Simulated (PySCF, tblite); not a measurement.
# C3H7BO3: tautomers, NMR shifts

What do calculations give for the tautomers, NMR shifts of C3H7BO3 (`CC(=O)CB(O)O`)?

Computed with tblite 0.8.0 and PySCF 2.14.0 and routines of our own; the level stands in each step. Atoms count from 0.

### 1 The starting structure

14 atoms, charge 0, multiplicity 1; geometry from: start built from the parent or by distance geometry.

### 2 Relaxing the molecule with GFN2-xTB

Job settings and geometry (Å):

```
{"job": {"kind": "relax", "xc": "GFN2-xTB", "basis": "xTB"}, "charge": 0, "multiplicity": 1}
C     -1.877800    -0.235500     0.759200
C     -1.164800     0.050600    -0.535100
O     -1.624800     0.797200    -1.329300
C      0.171600    -0.588000    -0.817300
B      1.357100     0.426200    -0.529400
O      2.343100     0.158700     0.486800
O      1.452100     1.659200    -1.345400
H     -2.864600    -0.683500     0.538500
H     -2.051700     0.718300     1.305100
H     -1.331300    -0.917200     1.430000
H      0.199800    -0.952100    -1.858500
H      0.315600    -1.495100    -0.144000
H      3.057400    -0.342900     0.048700
H      2.016800     1.403100    -2.123300
```

Started as:

```bash
> OMP_NUM_THREADS=1 python redox_run.py task.json out
```

One launch serves the whole session: the jobs run in the order shown.

Output:

```text
step      E/eV     max force
  0    -637.83527    3.010
  1    -638.15800    1.943
  2    -638.25263    1.513
  3    -638.30299    0.782
  4    -638.32761    0.425
  5    -638.36069    0.591
  6    -638.38135    0.546
  7    -638.41748    0.624
  8    -638.46291    0.754
  9    -638.51992    1.168
 10    -638.58489    1.069
 11    -638.64122    1.000
 12    -638.67684    1.432
 13    -638.74071    0.802
 14    -638.79032    0.939
 15    -638.84866    0.986
 16    -638.92466    1.119
 17    -638.99211    1.325
 18    -639.07773    1.207
 19    -639.13596    0.538
 20    -639.19670    0.660
 21    -639.22182    0.813
 22    -639.24371    0.512
 23    -639.26285    0.314
 24    -639.27833    0.327
 25    -639.28406    0.250
 26    -639.29320    0.235
 27    -639.29908    0.244
 28    -639.30337    0.161
 29    -639.30597    0.127
 30    -639.30830    0.127
 31    -639.31045    0.136
 32    -639.31230    0.163
 33    -639.31359    0.109
 34    -639.31451    0.102
 35    -639.31543    0.085
 36    -639.31647    0.111
 37    -639.31758    0.113
 38    -639.31854    0.099
 39    -639.31937    0.072
 40    -639.32012    0.084
 41    -639.32100    0.100
 42    -639.32220    0.124
 43    -639.32421    0.144
 44    -639.32742    0.171
 45    -639.33166    0.209
 46    -639.33540    0.190
 47    -639.33839    0.281
 48    -639.34051    0.130
 49    -639.34257    0.125
 50    -639.34479    0.135
 51    -639.34680    0.126
 52    -639.34848    0.099
 53    -639.34960    0.102
 54    -639.35055    0.077
 55    -639.35188    0.132
 56    -639.35361    0.156
 57    -639.35621    0.205
 58    -639.36001    0.307
 59    -639.36505    0.343
 60    -639.36993    0.266
 61    -639.37495    0.192
 62    -639.37730    0.302
 63    -639.38357    0.188
 64    -639.38738    0.242
 65    -639.39449    0.270
 66    -639.39845    0.191
 67    -639.40177    0.137
 68    -639.40340    0.123
 69    -639.40516    0.144
 70    -639.40756    0.161
 71    -639.41101    0.143
 72    -639.41208    0.089
 73    -639.41326    0.085
 74    -639.41509    0.096
 75    -639.41599    0.068
 76    -639.41656    0.069
 77    -639.41695    0.041
 78    -639.41721    0.034
 79    -639.41731    0.035
 80    -639.41742    0.034
 81    -639.41758    0.036
 82    -639.41780    0.043
 83    -639.41803    0.038
 84    -639.41822    0.044
 85    -639.41844    0.055
 86    -639.41880    0.061
 87    -639.41945    0.065
 88    -639.42052    0.076
 89    -639.42187    0.087
 90    -639.42317    0.089
 91    -639.42438    0.091
 92    -639.42581    0.103
 93    -639.42743    0.172
 94    -639.42936    0.120
 95    -639.43109    0.143
 96    -639.43232    0.135
 97    -639.43368    0.143
 98    -639.43546    0.126
 99    -639.43847    0.108
100    -639.43917    0.216
101    -639.44138    0.219
102    -639.44275    0.111
103    -639.44376    0.098
104    -639.44508    0.102
105    -639.44602    0.086
106    -639.44661    0.071
107    -639.44702    0.044
108    -639.44731    0.049
109    -639.44748    0.033
110    -639.44760    0.036
111    -639.44772    0.036
112    -639.44785    0.033
113    -639.44801    0.038
114    -639.44817    0.030
115    -639.44827    0.036
116    -639.44831    0.018
117    -639.44835    0.014
118    -639.44837    0.018
119    -639.44840    0.020
120    -639.44844    0.017
121    -639.44850    0.016
122    -639.44855    0.017
123    -639.44859    0.015
124    -639.44861    0.010
125    -639.44862    0.008
```

Relaxation path: (not every step is listed)

| step | energy from step 0 (eV) | largest force (eV/Å) |
| --- | --- | --- |
| 0 | 0.0000 | 3.0100 |
| 1 | -0.3227 | 1.9426 |
| 2 | -0.4174 | 1.5129 |
| 3 | -0.4677 | 0.7815 |
| 4 | -0.4923 | 0.4247 |
| 5 | -0.5254 | 0.5911 |
| 6 | -0.5461 | 0.5457 |
| 7 | -0.5822 | 0.6237 |
| 8 | -0.6276 | 0.7538 |
| 19 | -1.3007 | 0.5380 |
| 30 | -1.4730 | 0.1268 |
| 41 | -1.4857 | 0.0998 |
| 52 | -1.5132 | 0.0986 |
| 63 | -1.5483 | 0.1883 |
| 74 | -1.5798 | 0.0959 |
| 85 | -1.5832 | 0.0547 |
| 96 | -1.5970 | 0.1350 |
| 107 | -1.6117 | 0.0440 |
| 118 | -1.6131 | 0.0184 |
| 120 | -1.6132 | 0.0170 |
| 121 | -1.6132 | 0.0162 |
| 122 | -1.6133 | 0.0169 |
| 123 | -1.6133 | 0.0148 |
| 124 | -1.6133 | 0.0100 |
| 125 | -1.6133 | 0.0081 |

Close pairs (by a distance rule), those that changed most:

| bond | before (Å) | after (Å) | change (Å) |
| --- | --- | --- | --- |
| B4–O6 | 1.482 | 1.347 | -0.134 |
| B4–O5 | 1.441 | 1.355 | -0.086 |
| C3–H11 | 1.139 | 1.088 | -0.051 |
| O6–H13 | 0.995 | 0.958 | -0.037 |
| C0–H8 | 1.113 | 1.087 | -0.026 |
| C1–O2 | 1.183 | 1.206 | +0.023 |
| C3–B4 | 1.586 | 1.607 | +0.020 |
| O5–H12 | 0.977 | 0.958 | -0.018 |

The end geometry stands in the next job.

### 3 Infrared spectrum with GFN2-xTB

Job settings and geometry (Å):

```
{"job": {"kind": "ir", "xc": "GFN2-xTB", "basis": "xTB"}, "charge": 0, "multiplicity": 1}
C     -1.579885    -0.222745     0.879123
C     -1.275814     0.126145    -0.555765
O     -1.907755     0.943980    -1.177253
C     -0.096347    -0.610594    -1.138049
B      1.261505     0.165108    -0.769007
O      1.568465     0.330710     0.540397
O      2.027102     0.604473    -1.787013
H     -1.927316    -1.252029     0.936719
H     -2.347099     0.436800     1.275472
H     -0.667878    -0.137378     1.463983
H     -0.198250    -0.653935    -2.220473
H     -0.063292    -1.619450    -0.731973
H      2.376339     0.800539     0.752058
H      2.828868     1.087431    -1.582246
```

Output:

```text
mode    cm-1     km/mol
  1      34.1      2.19
  2      70.3      6.32
  3     136.0      1.61
  4     146.8      0.54
  5     278.4      6.62
  6     388.1      2.88
  7     405.7     27.28
  8     463.7     15.98
  9     512.2     20.60
 10     521.6      1.44
 11     578.1    102.25
 12     606.0    269.17
 13     760.1      8.90
 14     844.5     25.73
 15     877.8     22.32
 16     915.5    225.91
 17     953.1     56.39
 18     971.3     26.66
 19     992.6     14.79
 20    1100.6      2.40
 21    1183.9    176.84
 22    1194.4    177.84
 23    1242.6    223.87
 24    1292.0    546.59
 25    1363.5     23.20
 26    1439.8      5.64
 27    1454.9     12.16
 28    1461.4      8.61
 29    1769.2    391.71
 30    3012.7     11.72
 31    3028.1     13.48
 32    3033.5     16.29
 33    3046.2      3.54
 34    3057.6     17.99
 35    3596.6      1.69
 36    3600.5      5.00
ZPE 277.136  H(298)-E 301.651  G(298)-E 191.761 kJ/mol  S 368.57 J/(mol K)
```

The strongest bands and the atoms that carry them (share of the mass-weighted mode):

| cm⁻¹ | km/mol | atoms |
| --- | --- | --- |
| 578 | 102.2 | C1 26 %, H13 20 %, H12 13 % |
| 606 | 269.2 | B4 29 %, H13 19 %, H12 16 %, O6 11 % |
| 916 | 225.9 | H13 46 %, H12 32 % |
| 1184 | 176.8 | C3 26 %, H11 24 %, H10 21 %, C1 15 % |
| 1194 | 177.8 | C1 41 %, H10 31 % |
| 1243 | 223.9 | B4 58 % |
| 1292 | 546.6 | B4 66 %, O6 14 % |
| 1769 | 391.7 | C1 62 %, O2 36 % |

### 4 Relaxing the molecule at PBE0-D3(BJ)/def2-SVP

Settings changed since step 3:

```diff
@@ -1,2 +1,2 @@
-{"job": {"kind": "ir", "xc": "GFN2-xTB", "basis": "xTB"}, "charge": 0, "multiplicity": 1}
+{"job": {"xc": "PBE0", "basis": "def2-SVP", "d3": "d3bj", "grid": 1, "kind": "geom"}, "charge": 0, "multiplicity": 1}
 C     -1.579885    -0.222745     0.879123
```

Output:

```text
step   0  E = -368.49211999  max force = 0.013818
step   1  E = -368.49365958  max force = 0.002606
step   2  E = -368.49371611  max force = 0.000360
step   3  E = -368.49373457  max force = 0.000757
step   4  E = -368.49373095  max force = 0.001073
step   5  E = -368.49375617  max force = 0.000473
step   6  E = -368.49376929  max force = 0.000598
step   7  E = -368.49377256  max force = 0.000337
optimisation converged
```

It took 75 s on 1 thread of Intel Xeon at 2.70GHz, shared host.

Relaxation path:

| step | energy from step 0 (eV) | largest force component (eV/Å) |
| --- | --- | --- |
| 0 | 0.0000 | 0.7106 |
| 1 | -0.0419 | 0.1340 |
| 2 | -0.0434 | 0.0185 |
| 3 | -0.0439 | 0.0389 |
| 4 | -0.0438 | 0.0552 |
| 5 | -0.0445 | 0.0243 |
| 6 | -0.0449 | 0.0308 |
| 7 | -0.0450 | 0.0173 |

Close pairs (by a distance rule), those that changed most:

| bond | before (Å) | after (Å) | change (Å) |
| --- | --- | --- | --- |
| C3–B4 | 1.607 | 1.582 | -0.024 |
| C3–H11 | 1.088 | 1.103 | +0.015 |
| C0–H7 | 1.088 | 1.102 | +0.014 |
| C0–H9 | 1.087 | 1.101 | +0.014 |
| B4–O6 | 1.347 | 1.360 | +0.013 |
| B4–O5 | 1.355 | 1.366 | +0.011 |
| C0–H8 | 1.087 | 1.097 | +0.011 |
| C3–H10 | 1.088 | 1.098 | +0.010 |

The next job starts from the end point, and lists it.

| at the end point | value |
| --- | --- |
| point group (found at 0.08 Å tolerance) | C1 |
| rotational constants (GHz, main isotopes) | 4.405, 1.732, 1.441 |
| dipole moment (D) | 4.56 |

### 5 Single point (C3H7BO3): PBE0-D3(BJ)/def2-TZVP

Geometry: PBE0-D3(BJ)/def2-SVP.

Job settings and geometry (Å):

```
{"job": {"kind": "sp", "xc": "PBE0", "basis": "def2-TZVP", "d3": "d3bj", "grid": 2}, "charge": 0, "multiplicity": 1}
C     -1.699743    -0.361794     0.748591
C     -1.236992     0.143946    -0.594073
O     -1.792885     1.054613    -1.161804
C     -0.012489    -0.519265    -1.183008
B      1.297917     0.218100    -0.690148
O      1.466055     0.380422     0.655761
O      2.184785     0.654172    -1.624934
H     -2.022479    -1.412118     0.663118
H     -2.532559     0.252963     1.112212
H     -0.862058    -0.335706     1.462604
H     -0.067426    -0.468315    -2.278577
H      0.051560    -1.573285    -0.864475
H      2.263352     0.847163     0.923137
H      2.958804     1.112168    -1.283473
```

Output:

```text
coarse grid: 11944 points
cycle   1  E = -368.6715189892  dE =  9.983e-01  |g| = 1.163e+00  |ddm| = 2.812e+00
cycle   2  E = -368.1711084958  dE =  5.004e-01  |g| = 2.014e+00  |ddm| = 6.242e+00
cycle   3  E = -368.9014379820  dE = -7.303e-01  |g| = 3.336e-01  |ddm| = 5.542e+00
cycle   4  E = -368.9225987253  dE = -2.116e-02  |g| = 8.287e-02  |ddm| = 2.816e-01
cycle   5  E = -368.9236133978  dE = -1.015e-03  |g| = 2.647e-02  |ddm| = 1.093e-01
cycle   6  E = -368.9237573197  dE = -1.439e-04  |g| = 4.713e-03  |ddm| = 2.467e-02
cycle   7  E = -368.9237613510  dE = -4.031e-06  |g| = 1.272e-03  |ddm| = 8.562e-03
final grid: 116064 points
cycle   8  E = -368.9142172791  dE = -6.950e-05  |g| = 1.262e-02  |ddm| = 6.433e-02
cycle   9  E = -368.9141407447  dE =  7.653e-05  |g| = 2.385e-02  |ddm| = 2.579e-02
cycle  10  E = -368.9142461828  dE = -1.054e-04  |g| = 2.339e-03  |ddm| = 2.119e-02
cycle  11  E = -368.9142471941  dE = -1.011e-06  |g| = 4.026e-04  |ddm| = 2.983e-03
cycle  12  E = -368.9142472155  dE = -2.139e-08  |g| = 1.832e-04  |ddm| = 2.911e-04
cycle  13  E = -368.9142472217  dE = -6.257e-09  |g| = 2.852e-05  |ddm| = 1.455e-04
converged SCF energy = -368.9142472217
```

Run time: 29 s. Hardware: 1 thread of Intel Xeon at 2.70GHz, shared host; peak memory 0.73 GiB.

### 6 Single point (C₃H₇BO₃): PBE0-D3(BJ)/def2-TZVP in diethylether

Geometry: PBE0-D3(BJ)/def2-SVP.

Settings changed since step 5:

```diff
@@ -1,2 +1,2 @@
-{"job": {"kind": "sp", "xc": "PBE0", "basis": "def2-TZVP", "d3": "d3bj", "grid": 2}, "charge": 0, "multiplicity": 1}
+{"job": {"kind": "sp", "xc": "PBE0", "basis": "def2-TZVP", "d3": "d3bj", "grid": 2, "solvent": "diethylether"}, "charge": 0, "multiplicity": 1}
 C     -1.699743    -0.361794     0.748591
```

Output:

```text
final grid: 116064 points
cycle   1  E = -368.9273930302  dE = -1.044e-03  |g| = 4.585e-02  |ddm| = 2.533e-01
cycle   2  E = -368.9265871350  dE =  8.059e-04  |g| = 8.315e-02  |ddm| = 1.574e-01
cycle   3  E = -368.9277926244  dE = -1.205e-03  |g| = 7.162e-03  |ddm| = 8.906e-02
cycle   4  E = -368.9278026386  dE = -1.001e-05  |g| = 2.065e-03  |ddm| = 6.506e-03
cycle   5  E = -368.9278034376  dE = -7.990e-07  |g| = 6.153e-04  |ddm| = 1.897e-03
cycle   6  E = -368.9278034938  dE = -5.618e-08  |g| = 2.492e-04  |ddm| = 7.258e-04
cycle   7  E = -368.9278035059  dE = -1.216e-08  |g| = 4.474e-05  |ddm| = 1.908e-04
cycle   8  E = -368.9278035063  dE = -3.441e-10  |g| = 1.932e-05  |ddm| = 7.651e-05
converged SCF energy = -368.9278035063
```

Wall time 29 s (1 thread of Intel Xeon at 2.70GHz, shared host); peak memory 0.84 GiB.

### 7 Single point (C3H7BO3): PBE0-D3(BJ)/def2-TZVP in benzonitrile

Geometry: PBE0-D3(BJ)/def2-SVP.

Settings changed since step 6:

```diff
@@ -1,2 +1,2 @@
-{"job": {"kind": "sp", "xc": "PBE0", "basis": "def2-TZVP", "d3": "d3bj", "grid": 2, "solvent": "diethylether"}, "charge": 0, "multiplicity": 1}
+{"job": {"kind": "sp", "xc": "PBE0", "basis": "def2-TZVP", "d3": "d3bj", "grid": 2, "solvent": "benzonitrile"}, "charge": 0, "multiplicity": 1}
 C     -1.699743    -0.361794     0.748591
```

Output:

```text
final grid: 116064 points
cycle   1  E = -368.9330566540  dE = -2.205e-03  |g| = 5.933e-02  |ddm| = 3.413e-01
cycle   2  E = -368.9318317104  dE =  1.225e-03  |g| = 1.045e-01  |ddm| = 1.875e-01
cycle   3  E = -368.9337177714  dE = -1.886e-03  |g| = 9.177e-03  |ddm| = 1.086e-01
cycle   4  E = -368.9337338551  dE = -1.608e-05  |g| = 2.786e-03  |ddm| = 7.762e-03
cycle   5  E = -368.9337353094  dE = -1.454e-06  |g| = 9.614e-04  |ddm| = 2.876e-03
cycle   6  E = -368.9337354539  dE = -1.445e-07  |g| = 3.610e-04  |ddm| = 1.133e-03
cycle   7  E = -368.9337354798  dE = -2.588e-08  |g| = 6.098e-05  |ddm| = 2.749e-04
cycle   8  E = -368.9337354804  dE = -6.341e-10  |g| = 2.672e-05  |ddm| = 9.786e-05
converged SCF energy = -368.9337354804
```

Wall time 28 s (1 thread of Intel Xeon at 2.70GHz, shared host); peak memory 0.84 GiB.

### 8 Geometry optimisation with GFN2-xTB

This step treats C₃H₇BO₃, `C/C(O)=C/B(O)O`.

Job settings and geometry (Å):

```
{"job": {"kind": "relax", "xc": "GFN2-xTB", "basis": "xTB"}, "charge": 0, "multiplicity": 1}
C     -2.239300    -0.373200     0.197900
C     -0.912700     0.240500    -0.047900
O     -0.826700     1.544500    -0.476400
C      0.189500    -0.490100     0.220000
B      1.687000    -0.099400    -0.016400
O      2.031600     0.978900    -0.959700
O      2.756800    -0.911500     0.528400
H     -3.036000     0.345100    -0.125700
H     -2.348000    -1.318800    -0.373300
H     -2.407800    -0.579100     1.289700
H     -0.004700     2.097900    -0.516700
H      0.051100    -1.499400     0.666000
H      2.074300     0.547900    -1.823100
H      2.983500    -0.484200     1.392900
```

Output:

```text
step      E/eV     max force
  0    -637.74943    2.465
  1    -638.05096    1.474
  2    -638.22272    1.039
  3    -638.27654    0.724
  4    -638.32004    0.489
  5    -638.34459    0.631
  6    -638.36901    0.645
  7    -638.38856    0.343
  8    -638.40378    0.351
  9    -638.42101    0.362
 10    -638.45271    0.621
 11    -638.50437    1.341
 12    -638.59440    0.934
 13    -638.73607    1.959
 14    -638.88595    1.457
 15    -638.97338    0.694
 16    -639.01310    0.618
 17    -639.06630    0.717
 18    -639.11021    0.556
 19    -639.13840    0.799
 20    -639.16759    0.414
 21    -639.18628    0.292
 22    -639.20283    0.319
 23    -639.21008    0.233
 24    -639.21775    0.210
 25    -639.22375    0.210
 26    -639.23150    0.256
 27    -639.23877    0.253
 28    -639.24629    0.320
 29    -639.25349    0.237
 30    -639.26092    0.224
 31    -639.26756    0.195
 32    -639.27241    0.172
 33    -639.28006    0.230
 34    -639.28906    0.264
 35    -639.29915    0.265
 36    -639.30917    0.259
 37    -639.31948    0.282
 38    -639.32867    0.257
 39    -639.33497    0.179
 40    -639.33867    0.200
 41    -639.34164    0.191
 42    -639.34503    0.169
 43    -639.34881    0.166
 44    -639.35172    0.103
 45    -639.35335    0.088
 46    -639.35459    0.095
 47    -639.35616    0.101
 48    -639.35830    0.131
 49    -639.36120    0.145
 50    -639.36470    0.114
 51    -639.36705    0.132
 52    -639.36875    0.119
 53    -639.37025    0.096
 54    -639.37140    0.089
 55    -639.37237    0.086
 56    -639.37316    0.065
 57    -639.37377    0.071
 58    -639.37446    0.080
 59    -639.37535    0.093
 60    -639.37628    0.107
 61    -639.37697    0.082
 62    -639.37736    0.042
 63    -639.37760    0.035
 64    -639.37778    0.031
 65    -639.37793    0.035
 66    -639.37808    0.031
 67    -639.37826    0.039
 68    -639.37845    0.040
 69    -639.37861    0.034
 70    -639.37875    0.036
 71    -639.37888    0.033
 72    -639.37904    0.035
 73    -639.37916    0.029
 74    -639.37925    0.019
 75    -639.37931    0.019
 76    -639.37940    0.030
 77    -639.37956    0.046
 78    -639.37977    0.055
 79    -639.37998    0.051
 80    -639.38014    0.040
 81    -639.38027    0.032
 82    -639.38038    0.026
 83    -639.38046    0.021
 84    -639.38051    0.017
 85    -639.38054    0.016
 86    -639.38057    0.014
 87    -639.38060    0.012
 88    -639.38061    0.009
 89    -639.35039    0.859
 90    -639.37445    0.435
 91    -639.38318    0.257
 92    -639.38415    0.142
 93    -639.38469    0.082
 94    -639.38477    0.044
 95    -639.38481    0.014
 96    -639.38484    0.012
 97    -639.38486    0.019
 98    -639.38488    0.018
 99    -639.38489    0.008
```

Relaxation path: (not every step is listed)

| step | energy from step 0 (eV) | largest force (eV/Å) |
| --- | --- | --- |
| 0 | 0.0000 | 2.4647 |
| 1 | -0.3015 | 1.4743 |
| 2 | -0.4733 | 1.0388 |
| 3 | -0.5271 | 0.7243 |
| 4 | -0.5706 | 0.4892 |
| 5 | -0.5952 | 0.6315 |
| 6 | -0.6196 | 0.6448 |
| 7 | -0.6391 | 0.3431 |
| 8 | -0.6544 | 0.3509 |
| 16 | -1.2637 | 0.6183 |
| 24 | -1.4683 | 0.2099 |
| 32 | -1.5230 | 0.1722 |
| 40 | -1.5892 | 0.2003 |
| 48 | -1.6089 | 0.1312 |
| 56 | -1.6237 | 0.0650 |
| 64 | -1.6284 | 0.0312 |
| 72 | -1.6296 | 0.0353 |
| 80 | -1.6307 | 0.0399 |
| 88 | -1.6312 | 0.0093 |
| 94 | -1.6353 | 0.0444 |
| 95 | -1.6354 | 0.0144 |
| 96 | -1.6354 | 0.0117 |
| 97 | -1.6354 | 0.0193 |
| 98 | -1.6354 | 0.0179 |
| 99 | -1.6355 | 0.0083 |

Close pairs (by a distance rule), those that changed most:

| bond | before (Å) | after (Å) | change (Å) |
| --- | --- | --- | --- |
| B4–O5 | 1.474 | 1.370 | -0.104 |
| B4–O6 | 1.449 | 1.366 | -0.083 |
| C0–H9 | 1.124 | 1.086 | -0.038 |
| O6–H13 | 0.991 | 0.955 | -0.036 |
| C0–H7 | 1.120 | 1.087 | -0.034 |
| C3–H11 | 1.112 | 1.082 | -0.030 |
| C1–O2 | 1.375 | 1.346 | -0.029 |
| C0–H8 | 1.110 | 1.089 | -0.021 |

The final coordinates are the input of the step that follows.

### 9 Infrared spectrum with GFN2-xTB

Job settings and geometry (Å):

```
{"job": {"kind": "ir", "xc": "GFN2-xTB", "basis": "xTB"}, "charge": 0, "multiplicity": 1}
C     -2.279885    -0.310505     0.324014
C     -0.907607     0.142785    -0.075620
O     -0.933596     1.162487    -0.954293
C      0.232076    -0.413352     0.370740
B      1.650603     0.032527    -0.069713
O      1.788990     1.074865    -0.947901
O      2.805559    -0.556464     0.360318
H     -2.964973     0.532327     0.287475
H     -2.633548    -1.063866    -0.378978
H     -2.273562    -0.740782     1.320673
H     -0.017987     1.395630    -1.184361
H      0.126283    -1.227986     1.074479
H      2.704383     1.268176    -1.152859
H      2.697644    -1.284288     0.968657
```

Output:

```text
mode    cm-1     km/mol
  1      18.7      0.17
  2      83.6      0.37
  3     140.1      1.10
  4     187.1      2.76
  5     326.1      4.11
  6     337.2      1.88
  7     426.5     29.05
  8     484.7      0.14
  9     537.1     62.51
 10     560.9      0.65
 11     567.8      1.11
 12     605.9    212.46
 13     705.8    332.91
 14     811.6      1.31
 15     824.0     23.74
 16     925.2      5.15
 17     954.3    212.55
 18     966.4     81.11
 19    1011.1     10.61
 20    1023.7     14.80
 21    1148.8      8.70
 22    1215.0    646.91
 23    1252.6    320.43
 24    1286.7     80.72
 25    1362.1    125.80
 26    1390.8     51.43
 27    1460.6      5.33
 28    1469.0     19.70
 29    1663.0    461.21
 30    3008.5     17.12
 31    3048.8     12.51
 32    3056.8      2.23
 33    3064.3     70.97
 34    3374.7    129.66
 35    3618.6     16.97
 36    3668.3     12.92
ZPE 278.649  H(298)-E 302.911  G(298)-E 193.208 kJ/mol  S 367.95 J/(mol K)
```

The strongest bands and the atoms that carry them (share of the mass-weighted mode):

| cm⁻¹ | km/mol | atoms |
| --- | --- | --- |
| 606 | 212.5 | H12 46 %, B4 25 % |
| 706 | 332.9 | H10 81 % |
| 954 | 212.6 | H13 46 %, H12 19 %, O6 15 % |
| 1215 | 646.9 | H10 34 %, B4 33 % |
| 1253 | 320.4 | B4 57 %, H11 18 % |
| 1362 | 125.8 | C1 33 %, H11 20 %, C3 11 %, B4 10 % |
| 1663 | 461.2 | C1 56 %, C3 36 % |
| 3375 | 129.7 | H10 94 % |

(Continued in part 2 of 4.)
